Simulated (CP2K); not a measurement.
# CH6BNO2 (SMILES BC(N)(O)O) at PM3

What is the vertical electron affinity of CH6BNO2 at PM3? 

Program for the calculation: CP2K 2026.2.

4 further runs of the same task are left out: 1 that didn't finish, 3 set aside as unsound or not needed.

## Step 1: The system as given

CH6BNO2: 11 atoms, total charge 0, spin state singlet. As SMILES, `BC(N)(O)O`. The shape comes from a force field and isn't a relaxed structure. This is one conformer, not always the lowest.

Bond lengths: B1–C2 1.540 Å, C2–N3 1.449 Å, C2–O4 1.484 Å, C2–O5 1.417 Å, B1–H6 1.214 Å, B1–H7 1.221 Å, N3–H8 1.069 Å, N3–H9 1.112 Å, O4–H10 0.975 Å, O5–H11 0.971 Å. Some angles: B1–C2–N3 107.9°, B1–C2–O4 109.3°, B1–C2–O5 109.7°, N3–C2–O4 109.8°, N3–C2–O5 109.3°, O4–C2–O5 110.8°, C2–B1–H6 121.2°, C2–B1–H7 119.6°, C2–N3–H8 107.9°, C2–N3–H9 109.4°.

## Step 2: Energy and gradient at PM3

File molecule.inp:

```
&GLOBAL
   PROJECT molecule
   RUN_TYPE ENERGY_FORCE
   PRINT_LEVEL MEDIUM
&END GLOBAL

&FORCE_EVAL
   METHOD QUICKSTEP
   &DFT
      CHARGE 0
      MULTIPLICITY 1
      &QS
         METHOD PM3
         EPS_DEFAULT 1.0E-10
         &SE
            &COULOMB
               CUTOFF [angstrom] 50
               RC_RANGE [angstrom] 0
            &END COULOMB
            &EXCHANGE
               CUTOFF [angstrom] 50
               RC_RANGE [angstrom] 0
            &END EXCHANGE
         &END SE
      &END QS
      &POISSON
         PERIODIC NONE
         POISSON_SOLVER ANALYTIC
      &END POISSON
      &SCF
         SCF_GUESS ATOMIC
         EPS_SCF 1.0E-06
         MAX_SCF 80
         ADDED_MOS 4
         &DIAGONALIZATION
            ALGORITHM STANDARD
         &END DIAGONALIZATION
         &MIXING
            METHOD DIRECT_P_MIXING
            ALPHA 0.4
         &END MIXING
      &END SCF
      &PRINT
         &MOMENTS
            PERIODIC F
            REFERENCE COM
            MAX_MOMENT 1
         &END MOMENTS
         &MO ON
            ENERGIES T
            OCCUPATION_NUMBERS T
            NDIGITS 6
            &EACH
               QS_SCF 0
            &END EACH
            ADD_LAST NUMERIC
         &END MO
         &HIRSHFELD OFF
         &END HIRSHFELD
      &END PRINT
   &END DFT
   &SUBSYS
      &CELL
         ABC [angstrom] 15.2 15.8 15.4
         PERIODIC NONE
      &END CELL
      &COORD
         B      7.054600     8.913300     7.697400
         C      7.825000     7.610900     7.413600
         N      7.913000     6.867400     8.654000
         O      9.187500     7.942500     6.928200
         O      7.122900     6.840400     6.453500
         H      6.012500     8.904100     8.320400
         H      7.055300     9.807200     6.865600
         H      8.500000     5.992800     8.471200
         H      8.545500     7.427900     9.376700
         H      9.013300     8.262500     6.023300
         H      7.685100     6.074000     6.252800
      &END COORD
   &END SUBSYS
   &PRINT
      &FORCES ON
      &END FORCES
   &END PRINT
&END FORCE_EVAL
```

Run with:

```console
$ OMP_NUM_THREADS=1 cp2k.psmp -i molecule.inp -o molecule.out
```

Output:

```text
CP2K| version string:                                       CP2K version 2026.2
[...]
 GLOBAL| Method name                                                        CP2K
[...]
 GLOBAL| Run type                                                   ENERGY_FORCE
[...]
                             - Atoms:                                         11
[...]
                             - Spherical basis functions:                     26
[...]
 Number of electrons:                                                         30
[...]
     1 P_Mix/Diag. 0.40E+00    0.0     0.75285893       -30.2237011722 -3.02E+01
[...]
    17 DIIS/Diag.  0.46E-06    0.0     0.00000073       -37.4105015431 -1.13E-11
  *** SCF run converged in    17 steps ***
  Core-core repulsion energy [eV]:                           2380.57055072489948
  Core Hamiltonian energy [eV]:                             -1625.34870505983190
  Two-electron integral energy [eV]:                        -3546.42672684173112
  Electronic energy [eV]:                                   -3398.56206848069769
  Total energy [eV]:                                        -1017.99151775579776
  Atomic reference energy [eV]:                              1014.99459079617520
  Heat of formation [kcal/mol]:                               -69.11078297671862
[...]
 SE_DIPOLE| Moment [Debye]         -1.40435995      -0.38891915       0.20727161
 SE_DIPOLE| Derivative [a.u.]       0.00000000       0.00000000       0.00000000
 ENERGY| Total FORCE_EVAL ( QS ) energy [hartree]            -37.410501543108865
 FORCES| Atomic forces [hartree/bohr]
 FORCES|   Atom     x               y               z               |f|
 FORCES|      1 -4.26053604E-02  2.71211731E-02 -1.89560363E-02   5.39453990E-02
 FORCES|      2  2.84588636E-02 -5.68230003E-03 -2.20511396E-02   3.64478835E-02
 FORCES|      3  8.28204591E-02 -1.69292472E-02  4.19185715E-02   9.43556808E-02
 FORCES|      4 -4.35401678E-02 -8.21195860E-03 -1.68051815E-02   4.73877263E-02
 FORCES|      5  2.83904251E-02 -3.00454664E-03  3.74492875E-03   2.87935414E-02
 FORCES|      6  1.42375607E-02  3.82406847E-03 -1.85574285E-05   1.47421837E-02
 FORCES|      7  4.79125403E-03 -5.91999776E-03  1.49429550E-02   1.67718333E-02
 FORCES|      8 -2.83713044E-02  3.22257559E-02  1.17704343E-02   4.45193596E-02
 FORCES|      9 -4.02802416E-02 -3.01340045E-02 -4.03865728E-02   6.45107073E-02
 FORCES|     10  1.02040056E-02 -6.09974307E-03  2.36250732E-02   2.64475458E-02
 FORCES|     11 -1.41054940E-02  1.28108004E-02  2.21552483E-03   1.91830685E-02
 FORCES| Sum    -9.43689571E-16  2.35922393E-16  8.32667268E-16
 FORCES| Total atomic force                                       1.28044686E-15
[...]
```

Wall time 0.93 s (1 thread of Intel Xeon 6975P-C (Granite Rapids), shared host); peak memory 0.18 GiB.

## Step 3: The doublet anion at the same level

File gas.inp:

```
&GLOBAL
  PROJECT gas
  RUN_TYPE ENERGY_FORCE
  PRINT_LEVEL MEDIUM
&END

&FORCE_EVAL
  METHOD Quickstep
  &DFT
    CHARGE -1
    MULTIPLICITY 2
    LSD T
    &QS
      METHOD PM3
      EPS_DEFAULT 1.0E-10
      &SE
        &COULOMB
          CUTOFF [angstrom] 50
          RC_RANGE [angstrom] 0
        &END
        &EXCHANGE
          CUTOFF [angstrom] 50
          RC_RANGE [angstrom] 0
        &END
      &END
    &END
    &POISSON
      PERIODIC NONE
      POISSON_SOLVER ANALYTIC
    &END
    &SCF
      SCF_GUESS ATOMIC
      EPS_SCF 1.0E-06
      MAX_SCF 150
      ADDED_MOS 4
      &DIAGONALIZATION
        ALGORITHM STANDARD
      &END
      &MIXING
        METHOD DIRECT_P_MIXING
        ALPHA 0.4
      &END
    &END
    &PRINT
      &MOMENTS
        PERIODIC F
        REFERENCE COM
        MAX_MOMENT 1
      &END
      &MO ON
        ENERGIES T
        OCCUPATION_NUMBERS T
        NDIGITS 6
        &EACH
          QS_SCF 0
        &END
        ADD_LAST NUMERIC
      &END
      &HIRSHFELD OFF
      &END
    &END
  &END
  &SUBSYS
    &CELL
      ABC 15.2 15.8 15.4
      PERIODIC NONE
    &END
    &COORD
      B      7.054600     8.913300     7.697400
      C      7.825000     7.610900     7.413600
      N      7.913000     6.867400     8.654000
      O      9.187500     7.942500     6.928200
      O      7.122900     6.840400     6.453500
      H      6.012500     8.904100     8.320400
      H      7.055300     9.807200     6.865600
      H      8.500000     5.992800     8.471200
      H      8.545500     7.427900     9.376700
      H      9.013300     8.262500     6.023300
      H      7.685100     6.074000     6.252800
    &END
  &END
  &PRINT
    &FORCES ON
    &END
  &END
&END
```

Run with:

```console
$ OMP_NUM_THREADS=1 cp2k.psmp -i gas.inp -o gas.out
```

Output:

```text
CP2K| version string:                                       CP2K version 2026.2
[...]
 GLOBAL| Method name                                                        CP2K
[...]
 GLOBAL| Run type                                                   ENERGY_FORCE
[...]
                             - Atoms:                                         11
[...]
                             - Spherical basis functions:                     26
[...]
 Number of electrons:                                                         16
[...]
     1 P_Mix/Diag. 0.40E+00    0.0     0.38668465       -30.4430054486 -3.04E+01
[...]
    27 DIIS/Diag.  0.95E-07    0.0     0.00000059       -37.4115347549 -1.63E-12
  *** SCF run converged in    27 steps ***
  Core-core repulsion energy [eV]:                           2380.57055072489948
  Core Hamiltonian energy [eV]:                             -1646.02569216906181
  Two-electron integral energy [eV]:                        -3505.12898287120788
  Electronic energy [eV]:                                   -3398.59018360466598
  Total energy [eV]:                                        -1018.01963287976616
  Atomic reference energy [eV]:                              1014.99459079617520
  Heat of formation [kcal/mol]:                               -69.75913318915983
[...]
 SE_DIPOLE| Moment [Debye]         -4.29616122       4.82333796       1.64181606
 SE_DIPOLE| Derivative [a.u.]       0.00000000       0.00000000       0.00000000
 ENERGY| Total FORCE_EVAL ( QS ) energy [hartree]            -37.411534754947354
 FORCES| Atomic forces [hartree/bohr]
 FORCES|   Atom     x               y               z               |f|
 FORCES|      1 -2.05126815E-02  1.93811023E-02 -8.89468422E-03   2.95890628E-02
 FORCES|      2  4.32959156E-03  1.73460014E-02 -1.69039027E-02   2.46042894E-02
 FORCES|      3  8.00336518E-02 -1.83933244E-02  4.19101236E-02   9.21963029E-02
 FORCES|      4 -3.24301168E-02 -1.57000328E-02 -2.23675197E-02   4.24088369E-02
 FORCES|      5  3.12123404E-02 -8.52685598E-03  1.44453011E-03   3.23883332E-02
 FORCES|      6  8.28426856E-03  3.02266370E-03 -2.86115456E-03   9.27101973E-03
 FORCES|      7  3.98014691E-04 -4.89836595E-03  9.31369689E-03   1.05307813E-02
 FORCES|      8 -2.33913679E-02  3.05013768E-02  1.13943255E-02   4.00914047E-02
 FORCES|      9 -4.12549300E-02 -2.97031733E-02 -4.14852915E-02   6.56146109E-02
 FORCES|     10  6.16555191E-03 -3.64697374E-03  2.72791669E-02   2.82040315E-02
 FORCES|     11 -1.28343226E-02  1.06175819E-02  1.17070978E-03   1.66980072E-02
 FORCES| Sum     6.93889390E-16  6.93889390E-17 -1.66533454E-16
 FORCES| Total atomic force                                       7.16959345E-16
[...]
```

Wall time 0.97 s (1 thread of Intel Xeon 6975P-C (Granite Rapids), shared host); peak memory 0.18 GiB.

## Step 4: What came out

At PM3:

| quantity | value |
| --- | --- |
| singlet CH6BNO2: total energy | -37.41050 Eh |
| singlet CH6BNO2: dipole moment | 1.47 D |
| singlet CH6BNO2: HOMO energy | -10.21 eV |
| singlet CH6BNO2: LUMO energy | 0.37 eV |
| singlet CH6BNO2: HOMO–LUMO gap | 10.57 eV |
| singlet CH6BNO2: heat of formation at this unrelaxed shape | -69.1 kcal/mol |
| singlet CH6BNO2: largest force on an atom | 4.852 eV/Å |
| doublet anion: total energy | -37.41153 Eh |
| doublet anion: HOMO energy (highest over α and β) | -0.43 eV |
| doublet anion: LUMO energy (lowest over α and β) | 5.08 eV |
| doublet anion: heat of formation at this unrelaxed shape | -69.8 kcal/mol |
| doublet anion: largest force on an atom | 4.741 eV/Å |
| vertical electron affinity (to the doublet anion) | 0.028 eV |

At fixed nuclei the extra electron is bound by 0.03 eV (0.6 kcal/mol). The largest force (singlet CH6BNO2) is 4.85 eV/Å: the shape isn't a stationary point for this species at this level. A minimal valence basis can't be trusted even for the sign of an electron affinity.
